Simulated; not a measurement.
# ThS (rocksalt): a single-point run

The task is a single-point run on ThS (rocksalt). The structure is shown as the input types it.

Program: an electronic-structure code. Level of theory: DFT PBEsol, scalar-relativistic, plane waves, PAW. These are calculated values, not measurements.

4 further runs of the same task are left out: 4 set aside as unsound or not needed.

### 1 The calculation

Input file input.yaml:

```yaml
crystal:
  lattice:
    - [0.0, 2.8256976211, 2.8256976211]
    - [2.8256976211, 0.0, 2.8256976211]
    - [2.8256976211, 2.8256976211, 0.0]
  atoms:
    - { symbol: THx, position: [0.5, 0.5, 0.5] }
    - { symbol: S, position: [0.0, 0.0, 0.0] }
basis:
  ecutwfc: 420
  ecutrho_ratio: 4
kpoints:
  mp_grid: { grid: [10, 10, 10] }
hamiltonian:
  xc: pbesol
scf:
  occupations: { method: gaussian, width: 0.05 }
  max_iter: 75
output:
  forces: true
  stress: true
```

On the command line:

```
dft run input.yaml --threads 4 --pin off --max-ram 4096MiB --backend cpu --events-out ev --progress --plain --runs-dir out
```

Log:

```text
Error: YAML parse error: error: line 7 column 17: `THx` is not an element symbol (H … Og, case-exact)
 --> <input>:7:17
  |
5 |     - [2.8256976211, 2.8256976211, 0.0]
6 |   atoms:
7 |     - { symbol: THx, position: [0.5, 0.5, 0.5] }
  |                 ^ `THx` is not an element symbol (H … Og, case-exact)
8 |     - { symbol: S, position: [0.0, 0.0, 0.0] }
9 | basis:
  |
```

Wall time 0.02 s (4 threads, shared host); peak memory 0.06 GiB.

### 2 What went wrong

Nothing was computed: the input was turned down at the start. It says: «line 7 column 17: `THx` is not an element symbol (H … Og, case-exact)»

An atom's symbol is no element symbol as the program reads them.

The cure: write the element's symbol correctly.

### 3 The mended run

Besides the cure, the input differs in scf.max_iter, output requests.

Edit input.yaml of step 1 so:

```diff
@@ -6,3 +6,3 @@
   atoms:
-    - { symbol: THx, position: [0.5, 0.5, 0.5] }
+    - { symbol: Th, position: [0.5, 0.5, 0.5] }
     - { symbol: S, position: [0.0, 0.0, 0.0] }
@@ -17,3 +17,2 @@
   occupations: { method: gaussian, width: 0.05 }
-  max_iter: 75
 output:
@@ -21 +20,2 @@
   stress: true
+  eigenvalues: true
```

On the command line:

```
dft run input.yaml --threads 4 --pin off --max-ram 4096MiB --backend cpu --events-out ev --progress --plain --runs-dir out
```

The main lines of its log:

```text
[...]
Basis set: ecut = 420 eV, 893 PW (Γ), exchange–correlation on 54×54×54 points (8 copies of the dense FFT grid, shifted against one another)
[...]
k-points: 47 of 1000
[...]
SCF iter   1: F=—  HF=-13944.942608 eV  |F-HF|=—  |Δ(HF+E_count)|=         —  Δρ=3.47e-3  dr2=5.37e-3  ethr=1.77e-3  ⟨swp⟩=4.7  Hψ=3143  notcnv=0
preconditioner: auto → none  [insulator: Δε(μ)=0.115 eV  Ē_g=11.904 eV  σ=0.050 eV  W_gap=0.71  n_scr=14 (ndim 8)  ℏωp=22.1 eV  f_vac=0.000  D(μ)=1.14/eV (n_scr^D=8)  ε∞_Penn≈4.5]
SCF iter   2: F=—  HF=-13944.940905 eV  |F-HF|=—  |Δ(HF+E_count)|=   1.70e-3  Δρ=1.49e-3  dr2=6.86e-4  ethr=2.98e-5  ⟨swp⟩=2.4  Hψ=1369  notcnv=0
[...]
SCF iter   5: F=—  HF=-13944.941060 eV  |F-HF|=—  |Δ(HF+E_count)|=   4.88e-6  Δρ=5.65e-5  dr2=4.87e-7  ethr=8.46e-8  ⟨swp⟩=2.1  Hψ=898  notcnv=0
SCF iter   6: F=-13944.941060 eV  HF=-13944.941060 eV  |F-HF|=4.22e-9  |Δ(HF+E_count)|=   6.30e-7  Δρ=6.63e-6  dr2=9.12e-9  ethr=5.56e-10  ⟨swp⟩=5.9  Hψ=2958  notcnv=0
[...]
SCF converged after 6 iterations
Free energy (F): -13944.941060 eV
[...]
E sigma→0 (E₀):  -13944.940352 eV
[...]
Fermi energy:    15.324839 eV
[...]
  P = ⅓ Tr σ = 0.0765 GPa (0.765 kbar)
[...]
```

Run time: 1.2 s. Hardware: 4 threads of an Arm CPU, shared host; peak memory 0.35 GiB.

### 4 Outcome

```
                           quantity                      value
                          first try                    refused
                              cause     no such element symbol
                         second try    converged, 6 SCF cycles
energy (zero set by the potentials)             -13944.9411 eV
                           pressure                   0.08 GPa
                    gap on the mesh  none (metal on this mesh)
                      largest force                 0.000 eV/Å
```

The second try converges in 6 SCF cycles.
